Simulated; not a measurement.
# BSe: one candidate of a structure search, part 3 of 4

Aim: relax a trial structure of BSe and see where it ends.

DFT PBE, scalar-relativistic, plane waves, PAW. The steps go on from the part before.

### Step 4. Coarse relaxation, continued

The end of the coarse run is made exact in the group found at a tolerance of 0.06 Å and reduced to its primitive cell.

Contents of input.yaml:

```yaml
crystal:
  lattice:
    - [0.0, 2.9951184793, 2.9951184793]
    - [2.9951184793, 0.0, 2.9951184793]
    - [2.9951184793, 2.9951184793, 0.0]
  atoms:
    - { symbol: B, position: [0.25, 0.25, 0.25] }
    - { symbol: B, position: [0.0, 0.0, 0.0] }
    - { symbol: Se, position: [0.5, 0.5, 0.5] }
    - { symbol: Se, position: [0.75, 0.75, 0.75] }
basis:
  ecutwfc: 420
kpoints:
  mp_grid: { grid: [6, 6, 6] }
hamiltonian:
  xc: pbe
scf:
  occupations: { method: gaussian, width: 0.1 }
  lower_state_search: "off"
output:
  forces: true
  stress: true
  eigenvalues: true
relax:
  adjacent_minimum: "off"
  f_tol: 0.04
  max_steps: 70
  cell: { stress_tol: 0.4 }
```

Started as:

```console
$ dft run input.yaml --threads 1 --pin off --max-ram 2560MiB --backend cpu --events-out ev --progress --plain --runs-dir out
```

Standard output:

```text
Warning: RAYON_NUM_THREADS=1 ignored (pool sized by the plan → 1); use --threads N
Engine: dft, aarch64-unknown-linux-gnu
Pseudopotentials: kind: paw
Pseudopotential: B, paw, valence charge 3, recommended cutoff 420 eV (normal), B.paw
Pseudopotential: Se, paw, valence charge 16, recommended cutoff 420 eV (normal), Se.paw
Functional definition: PBE
  parameter kappa = 0.804
  parameter beta = 0.06672455060314922
  exchange = pbe_x(kappa = kappa, mu = beta*pi^2/3)
  correlation = pbe_c(beta = beta)
Crystal: 4 atoms, lattice volume = 53.737 Å³
Basis set: ecut = 420 eV, 1067 PW (Γ), exchange–correlation on 60×60×60 points (8 copies of the dense FFT grid, shifted against one another)
Bands: 23, of which v1, the nominal top of the filled ones, is band 19 counted from 1 (18 counted from 0)
Symmetry: 48 space group operations
Space group: Fd-3m (ITA 227), of the structure as read, at distance tolerance 3.8e-5 Å
k-points: 16 of 216
Non-local potential: B, projectors of the file, l = 0: 2, l = 1: 2, l = 2: 1
Non-local potential: Se, projectors of the file, l = 0: 2, l = 1: 2, l = 2: 3, l = 3: 1
PAW form: soft (Blöchl's): semilocal exchange-correlation on the pseudo side does not see the compensation charge
PAW one-centre angular grid: B, 110 points (default); XC on 64 Gauss nodes
PAW one-centre angular grid: Se, 590 points (default); XC on 64 Gauss nodes
Initial density: superposition of atomic densities (neutral atoms: chi_scale 0, normalization atom), corrected by the library's trained network
Initial wavefunctions: pseudopotential atomic-orbital guess
Functional: x = pbe(κ = 0.804, μ = 0.2195149727645171), c = pbe(β = 0.06672455060314922)
SCF iter   1: F=—  HF=-11242.211572 eV  |F-HF|=—  |Δ(HF+E_count)|=         —  Δρ=3.23e-3  dr2=5.96e-3  ethr=1.77e-3  ⟨swp⟩=5.7  Hψ=3317  notcnv=0  defer=3
automatic band count: the SCF goes on with 27 bands, as 23 were too few: the levels above may hold too much charge
preconditioner: auto → none  [insulator: Δε(μ)=0.123 eV  Ē_g=10.731 eV  σ=0.100 eV  W_gap=0.54  n_scr=14 (ndim 8)  ℏωp=21.5 eV  f_vac=0.000  D(μ)=2.05/eV (n_scr^D=14)  ε∞_Penn≈5.0]
SCF iter   2: F=—  HF=-11242.210580 eV  |F-HF|=—  |Δ(HF+E_count)|=   9.92e-4  Δρ=1.49e-3  dr2=1.07e-3  ethr=1.57e-5  ⟨swp⟩=1.4  Hψ=580  notcnv=0  defer=6
SCF iter   3: F=—  HF=-11242.210623 eV  |F-HF|=—  |Δ(HF+E_count)|=   4.28e-5  Δρ=1.27e-4  dr2=4.09e-6  ethr=2.83e-6  ⟨swp⟩=2.2  Hψ=526  notcnv=0  defer=6
SCF iter   4: F=—  HF=-11242.210621 eV  |F-HF|=—  |Δ(HF+E_count)|=   2.07e-6  Δρ=4.43e-5  dr2=9.31e-7  ethr=1.08e-8  ⟨swp⟩=2.0  Hψ=720  notcnv=0  defer=6
iter 5 did not close the SCF: its close was put off for the readings that it lacked (scf_convergence_deferred on its scf_iter line)
SCF iter   5: F=-11242.210620 eV  HF=-11242.210620 eV  |F-HF|=6.64e-8  |Δ(HF+E_count)|=   6.51e-7  Δρ=1.85e-5  dr2=6.90e-8  ethr=2.45e-9  ⟨swp⟩=2.0  Hψ=713  notcnv=0  defer=6
SCF iter   6: F=-11242.210620 eV  HF=-11242.210620 eV  |F-HF|=2.00e-10  |Δ(HF+E_count)|=   7.48e-8  Δρ=1.05e-6  dr2=5.46e-10  ethr=1.82e-10  ⟨swp⟩=6.1  Hψ=1848  notcnv=0
SCF 1 converged in 6 iterations: F = -11242.210620 eV  dr2 = 5.46e-10
relax step   1: F+E_penalty+E_count = -11242.21062012 eV  Δ(F+E_penalty+E_count) = +0.000e0 eV  max|allowed force component| = 2.458e-17 eV/Å  Δτ_max = 0.0000 Å  P = +4.060 GPa  Ω = 53.737 Å³  (6 SCF iters, dr2 threshold 1.00e-7 eV, accepted)
Crystal: 4 atoms, lattice volume = 56.484 Å³
Bands: 27, of which v1, the nominal top of the filled ones, is band 19 counted from 1 (18 counted from 0)
Initial density: handed on by an earlier stage of this run
Initial wavefunctions: those handed on with the density
iter 1 solved again at ethr=6.12e-5 eV; its pass at ethr=3.10e-3 eV (dr2=2.33e-2 eV) is discarded
SCF iter   1: F=—  HF=-11242.246240 eV  |F-HF|=—  |Δ(HF+E_count)|=         —  Δρ=4.23e-3  dr2=2.33e-2  ethr=6.12e-5  ⟨swp⟩=1.4  Hψ=2214  notcnv=0
preconditioner: auto → none  [insulator: Δε(μ)=0.138 eV  Ē_g=10.441 eV  σ=0.100 eV  W_gap=0.59  n_scr=14 (ndim 8)  ℏωp=21.0 eV  f_vac=0.000  D(μ)=1.21/eV (n_scr^D=8)  ε∞_Penn≈5.0]
SCF iter   2: F=—  HF=-11242.241445 eV  |F-HF|=—  |Δ(HF+E_count)|=   4.79e-3  Δρ=1.70e-3  dr2=3.57e-3  ethr=6.12e-5  ⟨swp⟩=1.1  Hψ=433  notcnv=0
SCF iter   3: F=—  HF=-11242.240612 eV  |F-HF|=—  |Δ(HF+E_count)|=   8.34e-4  Δρ=1.30e-4  dr2=5.31e-6  ethr=9.38e-6  ⟨swp⟩=1.8  Hψ=466  notcnv=0
SCF iter   4: F=—  HF=-11242.240608 eV  |F-HF|=—  |Δ(HF+E_count)|=   3.89e-6  Δρ=7.18e-5  dr2=1.31e-6  ethr=1.40e-8  ⟨swp⟩=2.0  Hψ=742  notcnv=0
iter 5 did not close the SCF: its close was put off for the readings that it lacked (scf_convergence_deferred on its scf_iter line)
SCF iter   5: F=-11242.240609 eV  HF=-11242.240609 eV  |F-HF|=2.92e-8  |Δ(HF+E_count)|=   1.48e-6  Δρ=1.40e-5  dr2=4.26e-8  ethr=3.45e-9  ⟨swp⟩=2.3  Hψ=640  notcnv=0
SCF iter   6: F=-11242.240609 eV  HF=-11242.240609 eV  |F-HF|=1.91e-9  |Δ(HF+E_count)|=   1.87e-8  Δρ=1.65e-6  dr2=5.78e-10  ethr=1.12e-10  ⟨swp⟩=2.0  Hψ=1394  notcnv=0
SCF 2 converged in 6 iterations: F = -11242.240609 eV  dr2 = 5.78e-10
relax step   2: F+E_penalty+E_count = -11242.24060924 eV  Δ(F+E_penalty+E_count) = -2.999e-2 eV  max|allowed force component| = 1.102e-16 eV/Å  Δτ_max = 0.0000 Å  P = -0.299 GPa  Ω = 56.484 Å³  energy of the carried Pulay correction = -1.137e-3 eV  (6 SCF iters, dr2 threshold 4.00e-7 eV, accepted)
Initial wavefunctions: pseudopotential atomic-orbital guess (no wavefunctions were taken with the density)
iter 1 solved again at ethr=2.55e-8 eV; its pass at ethr=3.10e-3 eV (dr2=9.70e-6 eV) is discarded
SCF iter   1: F=—  HF=-11242.240813 eV  |F-HF|=—  |Δ(HF+E_count)|=         —  Δρ=6.79e-4  dr2=5.59e-6  ethr=2.55e-8  ⟨swp⟩=2.9  Hψ=2785  notcnv=0
preconditioner: auto → none  [insulator: Δε(μ)=0.132 eV  Ē_g=10.408 eV  σ=0.100 eV  W_gap=0.58  n_scr=14 (ndim 8)  ℏωp=21.0 eV  f_vac=0.000  D(μ)=1.37/eV (n_scr^D=14)  ε∞_Penn≈5.1]
SCF iter   2: F=—  HF=-11242.241566 eV  |F-HF|=—  |Δ(HF+E_count)|=   7.53e-4  Δρ=3.39e-4  dr2=1.39e-6  ethr=1.47e-8  ⟨swp⟩=1.0  Hψ=432  notcnv=0
SCF iter   3: F=—  HF=-11242.241817 eV  |F-HF|=—  |Δ(HF+E_count)|=   2.51e-4  Δρ=1.67e-5  dr2=6.07e-9  ethr=3.66e-9  ⟨swp⟩=1.1  Hψ=445  notcnv=0
iter 4 did not close the SCF: its close was put off for the readings that it lacked (scf_convergence_deferred on its scf_iter line)
SCF iter   4: F=-11242.241818 eV  HF=-11242.241818 eV  |F-HF|=6.00e-11  |Δ(HF+E_count)|=   5.82e-7  Δρ=5.68e-7  dr2=1.55e-10  ethr=1.60e-11  ⟨swp⟩=2.0  Hψ=737  notcnv=0
iter 5 did not close the SCF: its close was put off for the readings that it lacked (scf_convergence_deferred on its scf_iter line)
SCF iter   5: F=-11242.241818 eV  HF=-11242.241818 eV  |F-HF|=1.46e-11  |Δ(HF+E_count)|=  3.27e-11  Δρ=2.10e-7  dr2=1.12e-11  ethr=1.00e-12  ⟨swp⟩=1.9  Hψ=676  notcnv=0
SCF iter   6: F=-11242.241818 eV  HF=-11242.241818 eV  |F-HF|=1.82e-12  |Δ(HF+E_count)|=  1.82e-11  Δρ=2.24e-8  dr2=8.85e-14  ethr=1.00e-12  ⟨swp⟩=1.8  Hψ=969  notcnv=0
SCF 3 converged in 6 iterations: F = -11242.241818 eV  dr2 = 8.85e-14
relax step   3: F+E_penalty+E_count = -11242.24181808 eV  Δ(F+E_penalty+E_count) = -1.209e-3 eV  max|allowed force component| = 9.483e-17 eV/Å  Δτ_max = 0.0000 Å  P = -0.285 GPa  Ω = 56.484 Å³  stress off target by 2.85e-1 GPa  SCF on the basis re-selected at this cell (its energy is not comparable with the rows above)  (6 SCF iters)
basis re-selected at this cell: Δ(F+E_penalty+E_count) = -1.209e-3 eV, ΔP = +0.014 GPa vs the last step (what re-selecting the basis moved, of the pressure what is left beyond the Pulay correction that the steps carried, after the strain that the cell walked since its last selection, with what the two solves' SCF thresholds leave and, on support functions, any second-order correction that the steps lacked; it is no measure of the basis error at this ecutwfc). This SCF's stress stands 2.85e-1 GPa from its target on what of the cell is left free (relax.cell.stress_tol is 4.00e-1 GPa) and its largest allowed force component is 9.48e-17 eV/Å (relax.f_tol is 4.00e-2 eV/Å): within both
SCF converged after 6 iterations
Free energy (F): -11242.241818 eV
Harris-Foulkes:  -11242.241818 eV  (|F-HF|=1.82e-12)
Internal energy: -11242.234967 eV  (E = F + TS)
E sigma→0 (E₀):  -11242.238393 eV
Entropy (-TS):   -0.006851 eV (-1.713 meV/atom)
Fermi energy:    11.136871 eV
--- Per-component energies (eV) ---
  E_band       = -673.720316
  E_kinetic    = 309.379061
  E_local      = -4694.979522  (includes V_loc(G=0)·N_el)
  E_nonlocal   = -1157.130453
  E_hartree    = 2353.280548
  E_xc         = -266.327339
  E_vxc        = -264.587838  (∫ρ·V_xc dr)
  E_paw        = -3982.171807  (= ΣΔE_a)
  E_vpaw       = 427.038581  (= ΣTr[D̂ρ^β])
  E_aug_tail   = -0.001240  (compensation charges beyond the density's cutoff)
  E_ewald      = -3804.284214
  E_smearing   = -0.006851  (= −TS)
  E_closure    = -0.000000  (closes the sum)
  Σ components = -11242.241818   (vs F -11242.241818, Δ=0.00e0)
--- Forces (eV/Å), atoms counted from 1 ---
  atom   1  B     -0.00000000    -0.00000000    -0.00000000
  atom   2  B      0.00000000     0.00000000     0.00000000
  atom   3  Se    -0.00000000    -0.00000000    -0.00000000
  atom   4  Se     0.00000000     0.00000000     0.00000000
  max |Σ_I F_I| component: 3.12e-17 eV/Å
--- Stress (GPa, compression-positive) ---
       -0.285098      -0.000000      -0.000000
        0.000000      -0.285098      -0.000000
       -0.000000      -0.000000      -0.285098
  P = ⅓ Tr σ = -0.2851 GPa (-2.851 kbar)
--- Band table (eV; the first three rows and the last of 16) ---
  k-point 0: bands = ["-37.9196", "-37.9196", "-37.9196", "-37.9142", "-37.9142", "-37.8954", "-37.8954", "-37.8899", "-37.8899", "-37.8899", "-5.9951", "0.7095", "5.6240", "6.6697", "6.6697", "6.6697", "7.9209", "7.9209", "7.9209", "10.3916", "10.6570", "10.6570", "10.6570", "16.4647", "16.4647", "17.8335", "17.8335"]
  k-point 1: bands = ["-37.9206", "-37.9206", "-37.9188", "-37.9129", "-37.9129", "-37.8968", "-37.8968", "-37.8907", "-37.8890", "-37.8890", "-5.7499", "0.1070", "4.4673", "6.1903", "6.1903", "6.8962", "8.3881", "8.3881", "8.6333", "10.5651", "10.6487", "10.6487", "12.7314", "16.5438", "17.4913", "17.4913", "17.6424"]
  k-point 2: bands = ["-37.9217", "-37.9217", "-37.9171", "-37.9110", "-37.9110", "-37.8987", "-37.8987", "-37.8924", "-37.8877", "-37.8877", "-5.0918", "-1.2150", "3.2675", "5.7126", "5.7126", "7.5652", "8.2502", "8.2502", "8.8053", "11.8824", "11.8824", "13.2051", "14.0976", "15.4222", "16.2212", "16.2212", "20.3728"]
  k-point 15: bands = ["-37.9241", "-37.9241", "-37.9089", "-37.9089", "-37.9048", "-37.9048", "-37.9008", "-37.9008", "-37.8852", "-37.8852", "-3.2416", "-3.2416", "2.6258", "2.6258", "6.3549", "6.3549", "9.4305", "9.4305", "12.7785", "12.7785", "13.4433", "13.4433", "15.1568", "15.1568", "16.1007", "16.1007", "21.8171"]
--- Relaxed structure (2 steps of the walk, 2 accepted, 1 SCFs on fresh bases) ---
  F+E_penalty+E_count = -11242.24181808 eV   max|allowed force component| = 9.483e-17 eV/Å   (the final SCF, on the basis selected at the relaxed cell)
  cell:  # Å, volume = 56.4842 Å³
    - [-2.5476860164477955e-34, 3.045315832717209, 3.045315832717209]
    - [3.045315832717209, -3.4393761222045233e-34, 3.045315832717209]
    - [3.045315832717209, 3.045315832717209, -5.987062138652318e-34]
  atoms:
    - { symbol: B, position: [0.25, 0.25, 0.25] }
    - { symbol: B, position: [-2.8199235974538603e-34, -6.899100487832484e-35, 2.511808430036099e-34] }
    - { symbol: Se, position: [0.5, 0.5, 0.5] }
    - { symbol: Se, position: [0.75, 0.75, 0.75] }
```

It took 3.8 s on 1 thread of Arm Neoverse V2, shared host; peak memory 0.32 GiB.

The steps of the relaxation:

| step | energy from step 1 (eV/cell) | largest force component (eV/Å) | pressure (GPa) | volume (Å³) |
| --- | --- | --- | --- | --- |
| 1 | 0.0000 | 0.0000 | 4.06 | 53.74 |
| 2 | -0.0300 | 0.0000 | -0.30 | 56.48 |
| 3 | -0.0312 | 0.0000 | -0.29 | 56.48 |

Step 1 is the start. Step 3 repeats the geometry before it on a plane-wave basis chosen anew for that cell, so its energy need not be comparable with the rows above.

Lengths and angles in the start's conventional setting:

|  | before | after | change |
| --- | --- | --- | --- |
| a (Å) | 5.990 | 6.091 | +1.7 % |
| b (Å) | 5.990 | 6.091 | +1.7 % |
| c (Å) | 5.990 | 6.091 | +1.7 % |
| volume (Å³/atom) | 13.43 | 14.12 | +5.1 % |
| shortest distance (Å) | 2.594 | 2.637 | +1.7 % |
| space group (0.01 Å) | Fd-3m | Fd-3m | same |

The run keeps the 48 symmetry operations of the start, so it could not have lowered the symmetry.

[end of part 3 of 4]
